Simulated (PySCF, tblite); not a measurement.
# C5H13BFP: geometry, infrared bands and NMR shifts

What infrared bands and NMR shifts should C5H13BFP (`F[B@@H-]([PH3+])C1CCCC1`) show?

Programs: tblite 0.8.0 and PySCF 2.14.0, with density-fitted response routines of our own. Each step states its level of theory. These are calculated values for one molecule in the gas phase, unless marked as measured. Atoms count from 0, in the outputs and in this text.

**1. The starting structure**

21 atoms, charge 0, multiplicity 1; geometry from: force field or distance geometry start.

Bonds of the start (Å): F0–B1 1.46, B1–P2 1.92, B1–C3 1.62, C3–C4 1.52, C4–C5 1.53, C5–C6 1.53, C6–C7 1.53, C7–C3 1.52, B1–H8 1.18, P2–H9 1.41, P2–H10 1.41, P2–H11 1.40, C3–H12 1.13, C4–H13 1.12, C4–H14 1.11, C5–H15 1.12, C5–H16 1.11, C6–H17 1.11, C6–H18 1.12, C7–H19 1.11, C7–H20 1.11.

**2. Geometry optimisation with GFN2-xTB**

What the job is given:

```
{"job": {"kind": "relax", "xc": "GFN2-xTB", "basis": "xTB"}, "charge": 0, "multiplicity": 1}
F      1.728500     2.069000     0.666900
B      1.521000     0.836700    -0.079300
P      2.903700    -0.393700     0.420100
C      0.065800     0.224700     0.264300
C     -1.066400     1.203200     0.026300
C     -2.312400     0.348600    -0.196800
C     -1.818600    -1.039300    -0.600000
C     -0.289300    -0.996000    -0.566800
H      1.615100     1.059200    -1.235200
H      2.660300    -0.860700     1.728100
H      2.888400    -1.477400    -0.481000
H      4.138700     0.255700     0.364500
H      0.041300    -0.071900     1.357900
H     -0.869100     1.797700    -0.906600
H     -1.199700     1.907700     0.879700
H     -2.890300     0.287600     0.765100
H     -2.955100     0.791600    -0.980000
H     -2.186900    -1.318700    -1.610600
H     -2.190500    -1.795100     0.136900
H      0.129300    -1.931200    -0.127300
H      0.077400    -0.881000    -1.608700
```

The run is started by

```sh
OMP_NUM_THREADS=1 python probes_run.py task.json out
```

This one command runs all jobs of the session in turn.

The program printed:

```text
step      E/eV     max force
  0    -703.09500    1.447
  1    -703.27309    0.986
  2    -703.38350    0.694
  3    -703.47036    0.683
  4    -703.53071    0.484
  5    -703.55253    0.301
  6    -703.56963    0.276
  7    -703.58410    0.319
  8    -703.59622    0.242
  9    -703.60894    0.207
 10    -703.62143    0.269
 11    -703.63240    0.322
 12    -703.63917    0.181
 13    -703.64209    0.148
 14    -703.64475    0.159
 15    -703.64852    0.230
 16    -703.65256    0.239
 17    -703.65594    0.142
 18    -703.65827    0.128
 19    -703.66036    0.127
 20    -703.66273    0.156
 21    -703.66513    0.118
 22    -703.66762    0.104
 23    -703.67057    0.138
 24    -703.67431    0.191
 25    -703.67866    0.219
 26    -703.68309    0.162
 27    -703.68733    0.129
 28    -703.69176    0.153
 29    -703.69690    0.173
 30    -703.70215    0.188
 31    -703.70646    0.151
 32    -703.70924    0.117
 33    -703.71066    0.104
 34    -703.71171    0.092
 35    -703.71291    0.076
 36    -703.71404    0.080
 37    -703.71495    0.074
 38    -703.71563    0.057
 39    -703.71628    0.054
 40    -703.71707    0.072
 41    -703.71801    0.089
 42    -703.71895    0.091
 43    -703.71975    0.073
 44    -703.72041    0.049
 45    -703.72108    0.080
 46    -703.72179    0.078
 47    -703.72241    0.047
 48    -703.72282    0.033
 49    -703.72310    0.037
 50    -703.72338    0.049
 51    -703.72368    0.041
 52    -703.72392    0.030
 53    -703.72407    0.028
 54    -703.72420    0.032
 55    -703.72433    0.025
 56    -703.72447    0.022
 57    -703.72456    0.019
 58    -703.72461    0.019
 59    -703.72467    0.017
 60    -703.72472    0.022
 61    -703.72478    0.020
 62    -703.72482    0.018
 63    -703.72485    0.015
 64    -703.72489    0.016
 65    -703.72493    0.016
 66    -703.72497    0.015
 67    -703.72502    0.014
 68    -703.72507    0.017
 69    -703.72512    0.014
 70    -703.72515    0.014
 71    -703.72518    0.013
 72    -703.72521    0.015
 73    -703.72525    0.019
 74    -703.72531    0.022
 75    -703.72538    0.024
 76    -703.72546    0.019
 77    -703.72555    0.025
 78    -703.72569    0.030
 79    -703.72587    0.035
 80    -703.72605    0.034
 81    -703.72617    0.028
 82    -703.72623    0.027
 83    -703.72630    0.023
 84    -703.72639    0.024
 85    -703.72646    0.017
 86    -703.72651    0.013
 87    -703.72654    0.013
 88    -703.72656    0.010
```

Step by step: (not every step is listed)

```tsv
step	energy from step 0 (eV)	largest force (eV/Å)
0	0.0000	1.4466
1	-0.1781	0.9865
2	-0.2885	0.6942
3	-0.3754	0.6826
4	-0.4357	0.4839
5	-0.4575	0.3006
6	-0.4746	0.2764
7	-0.4891	0.3185
8	-0.5012	0.2420
15	-0.5535	0.2301
22	-0.5726	0.1035
29	-0.6019	0.1726
36	-0.6190	0.0805
43	-0.6247	0.0729
50	-0.6284	0.0495
57	-0.6296	0.0194
64	-0.6299	0.0162
71	-0.6302	0.0125
78	-0.6307	0.0302
83	-0.6313	0.0232
84	-0.6314	0.0236
85	-0.6315	0.0171
86	-0.6315	0.0135
87	-0.6315	0.0128
88	-0.6316	0.0100
```

Distances of close pairs at the start and the end, largest changes first:

```tsv
bond	before (Å)	after (Å)	change (Å)
B1–P2	1.917	2.057	+0.140
F0–B1	1.455	1.397	-0.059
C3–H12	1.133	1.098	-0.036
C5–H15	1.124	1.091	-0.033
C4–H13	1.124	1.091	-0.033
P2–H9	1.410	1.380	-0.030
C6–H18	1.119	1.090	-0.029
C4–H14	1.115	1.089	-0.026
```

The next job starts from the end point, and lists it.

**3. Infrared spectrum with GFN2-xTB**

What the job is given:

```
{"job": {"kind": "ir", "xc": "GFN2-xTB", "basis": "xTB"}, "charge": 0, "multiplicity": 1}
F      2.001095     1.754429     0.999448
B      1.471936     1.003156    -0.052306
P      2.824081    -0.513893     0.264742
C      0.013128     0.367247     0.225982
C     -1.176255     1.256639    -0.149306
C     -2.371866     0.299675    -0.135660
C     -1.802582    -1.076920    -0.528632
C     -0.279157    -0.893014    -0.597594
H      1.693179     1.481619    -1.114338
H      2.660301    -0.986729     1.550923
H      3.220554    -1.709125    -0.322203
H      4.079241     0.026317     0.463116
H     -0.090936     0.111752     1.288358
H     -1.024262     1.659763    -1.151796
H     -1.301963     2.092083     0.537059
H     -2.797317     0.255557     0.867655
H     -3.158709     0.624084    -0.815553
H     -2.201563    -1.417961    -1.483825
H     -2.064296    -1.824097     0.221284
H      0.261824    -1.766915    -0.219502
H      0.034645    -0.726724    -1.630660
```

The program printed:

```text
mode    cm-1     km/mol
  1      39.0      1.57
  2      50.0      2.01
  3      92.7      9.21
  4     122.5      2.95
  5     136.0     19.12
  6     187.3      3.76
  7     201.6     11.69
  8     259.3     25.54
  9     331.2      9.60
 10     348.4     16.94
 11     410.8     11.03
 12     528.3     58.36
 13     558.3     13.20
 14     621.5      2.27
 15     801.9      6.22
 16     840.4      1.07
 17     878.5    132.89
 18     897.9    107.34
 19     935.3     68.69
 20     959.5      0.64
 21     988.4      4.63
 22     999.0      4.05
 23    1010.5      3.68
 24    1016.0     14.86
 25    1049.6     61.22
 26    1067.8     73.18
 27    1088.6     54.01
 28    1118.7      0.59
 29    1121.3      7.27
 30    1122.5     22.60
 31    1168.9     26.90
 32    1184.7      2.02
 33    1206.1      8.63
 34    1222.1      2.64
 35    1262.5      4.74
 36    1270.1      4.35
 37    1306.0      0.32
 38    1314.6      0.16
 39    1325.6      1.31
 40    1332.0     11.70
 41    1481.4      0.49
 42    1492.6      0.48
 43    1496.9      0.07
 44    1514.0      0.21
 45    2312.7    142.05
 46    2400.6    109.44
 47    2411.1    125.45
 48    2499.9    135.66
 49    2903.6     34.31
 50    2921.3    100.57
 51    2964.1     24.00
 52    2972.5     11.94
 53    2980.7      1.11
 54    2995.3    147.68
 55    2998.2     45.89
 56    3007.1     80.26
 57    3015.1     53.07
```

The strongest bands and the atoms that carry them (share of the mass-weighted mode):

```tsv
cm⁻¹	km/mol	atoms
878	132.9	B1 28 %, H8 17 %, F0 12 %, C4 11 %
898	107.3	H8 41 %, C7 13 %
2313	142.1	H10 93 %
2401	109.4	H11 57 %, H9 35 %
2411	125.5	H9 59 %, H11 37 %
2500	135.7	H8 93 %
2921	100.6	H19 79 %
2995	147.7	H15 43 %, H17 19 %, H13 16 %
```

**4. Nuclear shieldings: PBE0/pcSseg-1**

Same as in step 3 but for these lines:

```diff
@@ -1,2 +1,2 @@
-{"job": {"kind": "ir", "xc": "GFN2-xTB", "basis": "xTB"}, "charge": 0, "multiplicity": 1}
+{"job": {"kind": "nmr", "xc": "PBE0", "basis": "pcSseg-1"}, "charge": 0, "multiplicity": 1}
 F      2.001095     1.754429     0.999448
```

Level: GIAO PBE0/pcSseg-1 NMR shielding, non-relativistic, gas phase.

The program printed:

```text
coarse grid: 17288 points
cycle   1  E = -663.7305001139  dE =  8.006e-01  |g| = 6.349e-01  |ddm| = 3.942e+00
cycle   2  E = -663.6431834235  dE =  8.732e-02  |g| = 9.619e-01  |ddm| = 1.996e+00
cycle   3  E = -663.8246421473  dE = -1.815e-01  |g| = 8.125e-02  |ddm| = 1.257e+00
cycle   4  E = -663.8255613472  dE = -9.192e-04  |g| = 4.615e-02  |ddm| = 1.203e-01
cycle   5  E = -663.8260076323  dE = -4.463e-04  |g| = 8.870e-03  |ddm| = 5.001e-02
cycle   6  E = -663.8260242337  dE = -1.660e-05  |g| = 2.307e-03  |ddm| = 1.170e-02
cycle   7  E = -663.8260255562  dE = -1.323e-06  |g| = 2.977e-04  |ddm| = 2.818e-03
final grid: 160616 points
cycle   8  E = -663.8783469477  dE = -6.466e-05  |g| = 8.434e-03  |ddm| = 3.824e-02
cycle   9  E = -663.8783362368  dE =  1.071e-05  |g| = 1.076e-02  |ddm| = 1.961e-02
cycle  10  E = -663.8783655011  dE = -2.926e-05  |g| = 6.294e-04  |ddm| = 1.102e-02
cycle  11  E = -663.8783655857  dE = -8.461e-08  |g| = 1.587e-04  |ddm| = 7.725e-04
cycle  12  E = -663.8783655917  dE = -5.998e-09  |g| = 4.927e-05  |ddm| = 2.299e-04
cycle  13  E = -663.8783655923  dE = -6.419e-10  |g| = 8.638e-06  |ddm| = 5.969e-05
converged SCF energy = -663.8783655923

GIAO shielding tensors (ppm)
atom      isotropic    diamagn.    paramagn.     s11        s22        s33       span
  0 F      356.888     466.658    -109.770    255.411    346.266    468.987    213.576
  1 B       95.385     180.551     -85.166     77.587     94.412    114.158     36.571
  2 P      521.311     967.314    -446.003    496.534    520.232    547.165     50.631
  3 C      146.413     252.127    -105.714    127.779    144.522    166.938     39.159
  4 C      151.188     245.564     -94.377    127.730    154.661    171.172     43.441
  5 C      156.483     247.712     -91.229    124.157    169.102    176.190     52.033
  6 C      160.812     246.774     -85.962    131.783    172.842    177.810     46.028
  7 C      151.126     249.362     -98.236    117.224    165.727    170.426     53.201
  8 H       27.688      29.041      -1.353     26.666     27.501     28.896      2.230
  9 H       28.785      30.693      -1.908     25.175     26.725     34.454      9.280
 10 H       28.174      29.056      -0.882     23.233     25.045     36.244     13.011
 11 H       28.571      28.340       0.231     24.364     25.002     36.347     11.982
 12 H       30.963      34.412      -3.449     27.659     29.701     35.530      7.871
 13 H       30.587      30.936      -0.349     25.391     29.379     36.991     11.600
 14 H       29.671      30.217      -0.546     24.659     28.077     36.278     11.619
 15 H       30.004      29.964       0.040     24.844     27.989     37.180     12.336
 16 H       29.830      28.872       0.957     24.696     27.433     37.361     12.665
 17 H       30.045      29.562       0.484     24.747     27.957     37.433     12.687
 18 H       30.132      30.214      -0.082     24.837     28.265     37.293     12.456
 19 H       30.733      33.263      -2.530     25.013     30.933     36.253     11.240
 20 H       30.627      32.321      -1.694     25.455     30.615     35.810     10.355
```

It took 84 s on 1 thread of Arm Neoverse N1, shared host; peak memory 1 GiB.

Shifts follow as δ = σ(reference) − σ, with reference shieldings (ppm) from runs at the same level and on the same kind of geometry: 1H TMS 31.72, 13C TMS 186.9, 19F CFCl3 170.9, 31P H3PO4 318.4, 11B BF3·OEt2 100.1. The references are single molecules in the gas phase, so shifts against H2O, NH3, PH3, H3PO4 or CFCl3 are not on the usual liquid scales and can be off by tens of ppm. Atoms listed in one row are averaged.

```tsv
atoms	environment	σ (ppm)	δ (ppm)	δ scaled to CDCl3
C3	sp3 CH bonded to B	146.4	40.5	37.6
C7	sp3 CH2 in a ring	151.1	35.8	33.0
C4	sp3 CH2 in a ring	151.2	35.7	33.0
C5	sp3 CH2 in a ring	156.5	30.4	27.8
C6	sp3 CH2 in a ring	160.8	26.1	23.6
H8	hydrogen on a boron bonded to C, F, P	27.69	4.03	–
H9, H10, H11	hydrogen on a phosphorus bonded to B	28.51	3.21	–
H14	hydrogen on an sp3 CH2 in a ring	29.67	2.05	2.03
H16	hydrogen on an sp3 CH2 in a ring	29.83	1.89	1.88
H15	hydrogen on an sp3 CH2 in a ring	30.00	1.71	1.72
H17	hydrogen on an sp3 CH2 in a ring	30.05	1.67	1.68
H18	hydrogen on an sp3 CH2 in a ring	30.13	1.59	1.60
H13	hydrogen on an sp3 CH2 in a ring	30.59	1.13	1.17
H20	hydrogen on an sp3 CH2 in a ring	30.63	1.09	1.13
H19	hydrogen on an sp3 CH2 in a ring	30.73	0.98	1.03
H12	hydrogen on an sp3 CH bonded to B	30.96	0.75	0.82
F0	fluorine bonded to B	356.9	-185.9	–
B1	boron bonded to C, F, P, H	95.4	4.7	–
P2	phosphorus bonded to B, 3 H	521.3	-202.9	–
```

The scaled column applies a straight-line fit of computed shieldings to shifts measured in CDCl3, and one for carbons that bear F (root-mean-square error 0.16 ppm for H, 1.9 ppm for C).

The run also stored atomic charges by several schemes (e):

```tsv
atoms	Mulliken	IAO	Hirshfeld	ESP fit
F0	-0.37	-0.40	-0.19	-0.33
B1	0.47	0.10	0.06	0.21
P2	-0.03	0.45	0.28	0.14
C3	-0.50	-0.25	-0.11	0.19
C4	-0.17	-0.25	-0.07	-0.09
C5	-0.21	-0.27	-0.07	0.03
C6	-0.20	-0.27	-0.07	-0.14
C7	-0.22	-0.25	-0.08	0.02
```

Mayer bond orders: F0–B1 0.94, B1–P2 0.50, B1–C3 0.90, C3–C4 1.03, C4–C5 1.05, C5–C6 1.03, C6–C7 1.04, C7–C3 1.00.

Ring of atoms C3, C4, C5, C6, C7: NICS(0) -5.5, NICS(1) -4.2, NICS(1)zz -4.1 ppm (means of both faces).

The fields below are evaluated on a grid from the run's orbitals.

Frontier orbitals at PBE0/pcSseg-1, with the share of their density that lies nearest to each atom:

```tsv
orbital	energy (eV)	lies on
HOMO	-7.62	C3 28 %; B1 18 %; F0 14 %
LUMO	0.26	H10 30 %; P2 29 %; B1 10 %
```

ELF in a plane through or near 9 of the atoms.

Values, 10 rows by 14 columns:
```
0.00 0.00 0.00 0.00 0.00 0.00 0.00 0.00 0.00 0.00 0.00 0.00 0.00 0.00
0.00 0.00 0.00 0.00 0.00 0.01 0.00 0.00 0.03 0.00 0.00 0.00 0.00 0.00
0.00 0.00 0.00 0.00 0.46 0.57 0.02 0.16 0.92 0.36 0.00 0.00 0.00 0.00
0.00 0.00 0.07 0.01 0.51 0.79 0.24 0.32 0.58 0.30 0.10 0.04 0.00 0.00
0.00 0.01 0.99 0.93 0.32 0.13 0.96 0.79 0.40 0.76 0.97 0.77 0.00 0.00
0.00 0.04 0.99 0.95 0.71 0.82 0.44 0.91 0.18 0.76 0.74 0.36 0.00 0.00
0.00 0.00 0.07 0.72 0.75 0.22 0.81 0.33 0.61 0.20 0.10 0.00 0.00 0.00
0.00 0.00 0.06 0.94 0.94 0.01 0.99 0.77 0.20 0.41 0.09 0.00 0.00 0.00
0.00 0.00 0.00 0.02 0.02 0.00 0.05 0.01 0.01 0.02 0.00 0.00 0.00 0.00
0.00 0.00 0.00 0.00 0.00 0.00 0.00 0.00 0.00 0.00 0.00 0.00 0.00 0.00
```
The map spans 13.4 Å across and 9.5 Å up, centred on the molecule. Atoms in the plane (x, y in Å): B1 (-1.4, 1.0), P2 (-2.9, -0.4), C3 (0.0, 0.4), C4 (1.2, 1.2), C5 (2.4, 0.2), C6 (1.8, -1.2), C7 (0.3, -1.0), H11 (-4.1, 0.2), H19 (-0.3, -1.8).

On the surface of density 0.002 e/bohr³ the electrostatic potential runs from -1.51 V near F0 to 1.45 V near H10.

**5. Summary of results**

```
                                                              quantity                                                                 value
                             strongest single infrared mode (GFN2-xTB)                                                 2995 cm⁻¹, 148 km/mol
                                          zero-point energy (GFN2-xTB)                                                        106.8 kcal/mol
                                13C shifts against TMS (PBE0/pcSseg-1)                                      40.5, 35.8, 35.7, 30.4, 26.1 ppm
1H shifts against TMS (PBE0/pcSseg-1, means over atoms taken as alike)  4.03, 3.21, 2.05, 1.89, 1.71, 1.67, 1.59, 1.13, 1.09, 0.98, 0.75 ppm
                              19F shifts against CFCl3 (PBE0/pcSseg-1)                                                            -185.9 ppm
                           11B shifts against BF3·OEt2 (PBE0/pcSseg-1)                                                               4.7 ppm
                              31P shifts against H3PO4 (PBE0/pcSseg-1)                                                            -202.9 ppm
                                 surface potential, least and greatest                                                    -1.51 V and 1.45 V
```

Relaxing lowered the energy by 0.632 eV in 88 steps; the close pair that moved most is B1–P2, from 1.917 to 2.057 Å. No mode is imaginary among the 57: a minimum at this level. GFN2-xTB is a fitted tight-binding method: band positions and strengths are rough. Its intensities can rank the bands wrongly. At PBE0/pcSseg-1: The largest span, 214 ppm, is at F0, where the paramagnetic term is -110 ppm.
